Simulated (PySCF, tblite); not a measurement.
**C4H10OSi2: geometry, infrared bands and NMR shifts**

What infrared bands and NMR shifts should C4H10OSi2 (`O=CC/C=C\[SiH2][SiH3]`) show?

The runs use tblite 0.8.0 and PySCF 2.14.0, with density-fitted response routines of our own; the level of theory stands in each step. All values are computed, except where a source is named. Atoms are numbered from 0 throughout.

## 1. The starting structure

17 atoms, charge 0, multiplicity 1; geometry from: force field or distance geometry start.

Bonds of the start (Å): O0–C1 1.24, C1–C2 1.51, C2–C3 1.51, C3–C4 1.34, C4–Si5 1.85, Si5–Si6 2.30, C1–H7 1.09, C2–H8 1.10, C2–H9 1.09, C3–H10 1.09, C4–H11 1.08, Si5–H12 1.49, Si5–H13 1.49, Si6–H14 1.49, Si6–H15 1.49, Si6–H16 1.49.

## 2. Optimising the geometry with GFN2-xTB

Job settings and geometry (Å):

```
{"job": {"kind": "relax", "xc": "GFN2-xTB", "basis": "xTB"}, "charge": 0, "multiplicity": 1}
O      4.119600    -0.447100     0.148500
C      2.977500    -0.182700    -0.270100
C      1.732000    -0.746600     0.361400
C      1.067500     0.343000     1.165200
C     -0.089700     0.976200     0.948200
Si    -1.284500     0.801300    -0.449000
Si    -3.030300    -0.583000     0.135100
H      2.839000     0.501200    -1.109700
H      1.096900    -1.138000    -0.442200
H      1.982200    -1.585500     1.012100
H      1.618500     0.610600     2.072700
H     -0.407500     1.732600     1.656100
H     -1.792100     2.154000    -0.792500
H     -0.551700     0.266200    -1.635300
H     -4.005100    -0.696300    -0.980900
H     -2.531100    -1.947300     0.478900
H     -3.748000    -0.046300     1.330400
```

Launch:

```console
> OMP_NUM_THREADS=1 python probes_run.py task.json out
```

The driver reads the jobs from task.json and runs them one after another.

The program printed:

```text
step      E/eV     max force
  0    -574.29095    3.470
  1    -574.31487    4.464
  2    -574.42106    0.427
  3    -574.43341    0.286
  4    -574.45158    0.293
  5    -574.45689    0.212
  6    -574.46384    0.309
  7    -574.46902    0.243
  8    -574.47314    0.214
  9    -574.47663    0.144
 10    -574.47877    0.116
 11    -574.48048    0.116
 12    -574.48211    0.133
 13    -574.48347    0.096
 14    -574.48431    0.067
 15    -574.48484    0.058
 16    -574.48533    0.059
 17    -574.48584    0.056
 18    -574.48628    0.048
 19    -574.48672    0.065
 20    -574.48725    0.072
 21    -574.48785    0.057
 22    -574.48838    0.052
 23    -574.48873    0.040
 24    -574.48900    0.055
 25    -574.48928    0.053
 26    -574.48957    0.038
 27    -574.48985    0.034
 28    -574.49012    0.036
 29    -574.49037    0.041
 30    -574.49062    0.045
 31    -574.49084    0.034
 32    -574.49104    0.032
 33    -574.49124    0.042
 34    -574.49147    0.045
 35    -574.49172    0.045
 36    -574.49199    0.040
 37    -574.49228    0.049
 38    -574.49255    0.043
 39    -574.49278    0.031
 40    -574.49297    0.036
 41    -574.49315    0.040
 42    -574.49337    0.050
 43    -574.49367    0.045
 44    -574.49402    0.045
 45    -574.49441    0.047
 46    -574.49483    0.047
 47    -574.49525    0.048
 48    -574.49564    0.053
 49    -574.49604    0.054
 50    -574.49646    0.063
 51    -574.49689    0.069
 52    -574.49729    0.054
 53    -574.49764    0.068
 54    -574.49799    0.067
 55    -574.49835    0.061
 56    -574.49869    0.062
 57    -574.49898    0.037
 58    -574.49915    0.080
 59    -574.49940    0.112
 60    -574.49962    0.087
 61    -574.50011    0.030
 62    -574.50021    0.030
 63    -574.50038    0.023
 64    -574.50046    0.024
 65    -574.50061    0.030
 66    -574.50076    0.032
 67    -574.50097    0.041
 68    -574.50125    0.054
 69    -574.50164    0.063
 70    -574.50210    0.077
 71    -574.50260    0.066
 72    -574.50305    0.061
 73    -574.50343    0.044
 74    -574.50380    0.048
 75    -574.50415    0.046
 76    -574.50439    0.038
 77    -574.50442    0.125
 78    -574.50475    0.044
 79    -574.50501    0.036
 80    -574.50544    0.066
 81    -574.50575    0.046
 82    -574.50597    0.044
 83    -574.50619    0.047
 84    -574.50656    0.054
 85    -574.50715    0.072
 86    -574.50776    0.052
 87    -574.50812    0.035
 88    -574.50832    0.029
 89    -574.50846    0.023
 90    -574.50860    0.029
 91    -574.50878    0.024
 92    -574.50894    0.024
 93    -574.50903    0.023
 94    -574.50909    0.019
 95    -574.50915    0.018
 96    -574.50922    0.020
 97    -574.50931    0.025
 98    -574.50938    0.021
 99    -574.50942    0.022
100    -574.50944    0.017
101    -574.50946    0.013
102    -574.50950    0.015
103    -574.50954    0.013
104    -574.50957    0.013
105    -574.50958    0.010
106    -574.50960    0.010
```

Along the way: (not every step is listed)

```csv
step,energy from step 0 (eV),largest force (eV/Å)
0,0.0000,3.4701
1,-0.0239,4.4642
2,-0.1301,0.4271
3,-0.1425,0.2863
4,-0.1606,0.2926
5,-0.1659,0.2116
6,-0.1729,0.3086
7,-0.1781,0.2427
8,-0.1822,0.2143
17,-0.1949,0.0557
26,-0.1986,0.0381
35,-0.2008,0.0452
44,-0.2031,0.0453
53,-0.2067,0.0677
62,-0.2093,0.0305
71,-0.2117,0.0656
80,-0.2145,0.0663
89,-0.2175,0.0226
98,-0.2184,0.0206
101,-0.2185,0.0128
102,-0.2186,0.0153
103,-0.2186,0.0130
104,-0.2186,0.0134
105,-0.2186,0.0104
106,-0.2187,0.0100
```

Close pairs (by a distance rule), those that changed most:

```csv
bond,before (Å),after (Å),change (Å)
O0–C1,1.245,1.197,-0.048
C4–Si5,1.847,1.886,+0.039
Si6–H16,1.494,1.465,-0.029
Si6–H15,1.493,1.467,-0.026
Si6–H14,1.486,1.465,-0.021
Si5–H13,1.494,1.472,-0.021
C1–H7,1.092,1.108,+0.016
Si5–H12,1.485,1.470,-0.015
```

The final coordinates are the input of the step that follows.

## 3. Harmonic vibrations with GFN2-xTB

Job settings and geometry (Å):

```
{"job": {"kind": "ir", "xc": "GFN2-xTB", "basis": "xTB"}, "charge": 0, "multiplicity": 1}
O      3.812064    -0.536306    -0.351572
C      2.648920    -0.255126    -0.382388
C      1.591256    -0.791719     0.546274
C      1.063618     0.367801     1.340554
C      0.013657     1.104009     0.999461
Si    -1.135721     0.863163    -0.476331
Si    -2.820146    -0.640655     0.032959
H      2.248451     0.481727    -1.105841
H      0.794719    -1.232509    -0.055030
H      2.029229    -1.545556     1.201768
H      1.648788     0.608712     2.220736
H     -0.244023     1.924623     1.658567
H     -1.638563     2.207343    -0.793072
H     -0.354401     0.456173    -1.655763
H     -3.758576    -0.789930    -1.081652
H     -2.298643    -1.978801     0.331915
H     -3.607626    -0.230921     1.198201
```

The program printed:

```text
mode    cm-1     km/mol
  1      11.6      0.78
  2      19.8      0.01
  3      44.5      5.29
  4      60.1      2.20
  5      97.4      1.28
  6     195.9      0.57
  7     238.1      5.18
  8     361.6     46.79
  9     394.5     16.43
 10     431.8     34.86
 11     450.3      4.88
 12     467.6      2.06
 13     486.2      7.72
 14     517.2      2.92
 15     598.2     28.21
 16     668.4    487.56
 17     723.9     40.24
 18     743.2    332.89
 19     787.3    368.46
 20     812.4    137.35
 21     816.0    154.06
 22     834.8     97.81
 23     858.9     13.48
 24     936.4      0.65
 25     962.2     14.44
 26    1015.4      5.66
 27    1054.2     47.10
 28    1130.6     28.74
 29    1228.7     10.52
 30    1240.1     13.52
 31    1333.7     11.97
 32    1372.2     19.93
 33    1440.8      6.06
 34    1665.3     79.85
 35    1793.1    468.02
 36    2167.4    266.58
 37    2197.5     96.64
 38    2225.1    484.24
 39    2241.4    454.41
 40    2243.8    187.12
 41    2765.2     97.75
 42    2980.8     12.94
 43    3001.8     13.66
 44    3022.1     30.36
 45    3038.5     55.55
```

The strongest bands and the atoms that carry them (share of the mass-weighted mode):

```csv
cm⁻¹,km/mol,atoms
668,487.6,"H13 45 %, H12 30 %"
743,332.9,"H11 28 %, H10 18 %, C4 17 %, Si5 10 %"
787,368.5,"H15 23 %, H16 23 %, H14 22 %"
1793,468.0,"C1 59 %, O0 39 %"
2167,266.6,H13 89 %
2225,484.2,H15 86 %
2241,454.4,"H16 53 %, H14 42 %"
2244,187.1,"H14 55 %, H16 42 %"
```

## 4. Nuclear shieldings: PBE0/pcSseg-1

Settings changed since step 3:

```diff
@@ -1,2 +1,2 @@
-{"job": {"kind": "ir", "xc": "GFN2-xTB", "basis": "xTB"}, "charge": 0, "multiplicity": 1}
+{"job": {"kind": "nmr", "xc": "PBE0", "basis": "pcSseg-1"}, "charge": 0, "multiplicity": 1}
 O      3.812064    -0.536306    -0.351572
```

Method: GIAO PBE0/pcSseg-1 NMR shielding, non-relativistic, gas phase.

The program printed:

```text
coarse grid: 14880 points
cycle   1  E = -811.8647316561  dE =  6.379e-01  |g| = 7.674e-01  |ddm| = 3.643e+00
cycle   2  E = -811.5078636276  dE =  3.569e-01  |g| = 1.558e+00  |ddm| = 1.872e+00
cycle   3  E = -811.9811800239  dE = -4.733e-01  |g| = 1.475e-01  |ddm| = 1.419e+00
cycle   4  E = -811.9858265931  dE = -4.647e-03  |g| = 6.093e-02  |ddm| = 1.859e-01
cycle   5  E = -811.9867655797  dE = -9.390e-04  |g| = 1.057e-02  |ddm| = 6.638e-02
cycle   6  E = -811.9867909272  dE = -2.535e-05  |g| = 3.760e-03  |ddm| = 1.245e-02
cycle   7  E = -811.9867940095  dE = -3.082e-06  |g| = 9.443e-04  |ddm| = 3.948e-03
final grid: 133616 points
cycle   8  E = -812.0378995584  dE = -1.140e-05  |g| = 1.180e-02  |ddm| = 2.328e-02
cycle   9  E = -812.0378249299  dE =  7.463e-05  |g| = 2.304e-02  |ddm| = 2.287e-02
cycle  10  E = -812.0379266003  dE = -1.017e-04  |g| = 1.736e-03  |ddm| = 1.573e-02
cycle  11  E = -812.0379272709  dE = -6.706e-07  |g| = 2.831e-04  |ddm| = 1.594e-03
cycle  12  E = -812.0379272873  dE = -1.635e-08  |g| = 1.403e-04  |ddm| = 4.046e-04
cycle  13  E = -812.0379272921  dE = -4.837e-09  |g| = 3.695e-05  |ddm| = 1.407e-04
cycle  14  E = -812.0379272924  dE = -3.361e-10  |g| = 9.955e-06  |ddm| = 4.411e-05
converged SCF energy = -812.0379272924

GIAO shielding tensors (ppm)
atom      isotropic    diamagn.    paramagn.     s11        s22        s33       span
  0 O     -367.027     392.403    -759.430   -984.027   -449.588    332.534   1316.561
  1 C      -12.787     251.709    -264.496   -106.434    -18.471     86.544    192.978
  2 C      133.365     252.276    -118.911    104.703    134.862    160.529     55.826
  3 C       38.214     255.919    -217.704    -88.973     48.547    155.069    244.042
  4 C       53.520     261.363    -207.843    -54.596     48.023    167.133    221.729
  5 Si     440.204     881.550    -441.345    421.147    428.855    470.611     49.463
  6 Si     469.432     879.929    -410.498    463.179    466.088    479.029     15.850
  7 H       22.130      29.691      -7.561     19.396     21.792     25.202      5.806
  8 H       28.403      33.242      -4.839     24.863     29.817     30.529      5.666
  9 H       28.606      30.891      -2.286     26.605     27.261     31.951      5.346
 10 H       25.129      31.160      -6.031     22.536     24.192     28.659      6.123
 11 H       25.381      31.097      -5.716     23.498     25.194     27.451      3.953
 12 H       27.451      29.419      -1.968     24.255     25.413     32.687      8.432
 13 H       27.126      30.619      -3.493     23.491     26.419     31.467      7.976
 14 H       28.258      28.315      -0.057     24.892     25.597     34.285      9.393
 15 H       28.191      29.200      -1.009     24.547     26.838     33.188      8.641
 16 H       28.249      28.608      -0.359     24.959     25.990     33.799      8.840
```

Wall time 53 s (1 thread of Arm Neoverse N1, shared host); peak memory 0.82 GiB.

Shifts follow as δ = σ(reference) − σ, with reference shieldings (ppm) from runs at the same level and on the same kind of geometry: ¹H TMS 31.72, ¹³C TMS 186.9, ²⁹Si TMS 349.2, ¹⁷O H2O 336.1. The references are single molecules in the gas phase, so shifts against H2O, NH3, PH3, H3PO4 or CFCl3 are not on the usual liquid scales and can be off by tens of ppm. Atoms listed in one row are averaged.

```csv
atoms,environment,σ (ppm),δ (ppm),δ scaled to CDCl3
C1,aldehyde carbonyl carbon,-12.8,199.7,193.0
C3,alkene CH,38.2,148.7,143.2
C4,alkene CH,53.5,133.4,128.3
C2,sp3 CH2 α to a carbonyl,133.4,53.6,50.4
H7,hydrogen on an aldehyde carbonyl carbon,22.13,9.59,9.14
H10,hydrogen on an alkene CH,25.13,6.59,6.32
H11,hydrogen on an alkene CH,25.38,6.34,6.08
"H12, H13","hydrogen on a silicon bonded to C, Si",27.29,4.43,–
"H14, H15, H16",hydrogen on a silicon bonded to Si,28.23,3.48,–
"H8, H9",hydrogen on an sp3 CH2 α to a carbonyl,28.50,3.21,3.13
O0,aldehyde oxygen,-367.0,703.1,–
Si5,"silicon bonded to C, Si, 2 H",440.2,-91.0,–
Si6,"silicon bonded to Si, 3 H",469.4,-120.3,–
```

The scaled column applies a straight-line fit of computed shieldings to shifts measured in CDCl3 (root-mean-square error 0.16 ppm for H, 1.9 ppm for C).

The run also stored atomic charges by several schemes (e):

```csv
atoms,Mulliken,IAO,Hirshfeld,ESP fit
O0,-0.34,-0.38,-0.22,-0.45
C1,0.24,0.28,0.14,0.41
C2,-0.24,-0.32,-0.08,0.02
C3,-0.16,-0.11,-0.03,-0.17
C4,-0.39,-0.43,-0.14,-0.40
Si5,0.29,0.44,0.24,0.35
Si6,0.23,0.28,0.22,0.16
```

Mayer bond orders: O0–C1 2.03, C1–C2 0.95, C2–C3 1.04, C3–C4 1.91, C4–Si5 0.88, Si5–Si6 0.91.

## 5. What came out

```
                                                              quantity                                   value
                             strongest single infrared mode (GFN2-xTB)                    668 cm⁻¹, 488 km/mol
                                          zero-point energy (GFN2-xTB)                           73.9 kcal/mol
                                ¹³C shifts against TMS (PBE0/pcSseg-1)           199.7, 148.7, 133.4, 53.6 ppm
¹H shifts against TMS (PBE0/pcSseg-1, means over atoms taken as alike)  9.59, 6.59, 6.34, 4.43, 3.48, 3.21 ppm
                                ¹⁷O shifts against H2O (PBE0/pcSseg-1)                               703.1 ppm
                               ²⁹Si shifts against TMS (PBE0/pcSseg-1)                       -91.0, -120.3 ppm
```

**Reading.** The optimisation took 106 steps and gained 0.219 eV; among the close pairs (by a distance rule), O0–C1 changed most, from 1.245 to 1.197 Å. No mode is imaginary among the 45: a minimum at this level. The strongest single mode, at 668 cm⁻¹, moves mainly H13 and H12. GFN2-xTB is a fitted tight-binding method: band positions and strengths are rough. Its intensities can rank the bands wrongly. The most deshielded carbon is C1 (aldehyde carbonyl carbon), at 199.7 ppm: low-lying n→π* states of the double bond to the heteroatom give a large paramagnetic term (-264 ppm). H7 (hydrogen on an aldehyde carbonyl carbon) lies farthest downfield among hydrogen, at 9.59 ppm; the formyl region, downfield of aromatic protons. At PBE0/pcSseg-1: The widest tensor belongs to O0: span 1317 ppm, with a paramagnetic part of -759 ppm.
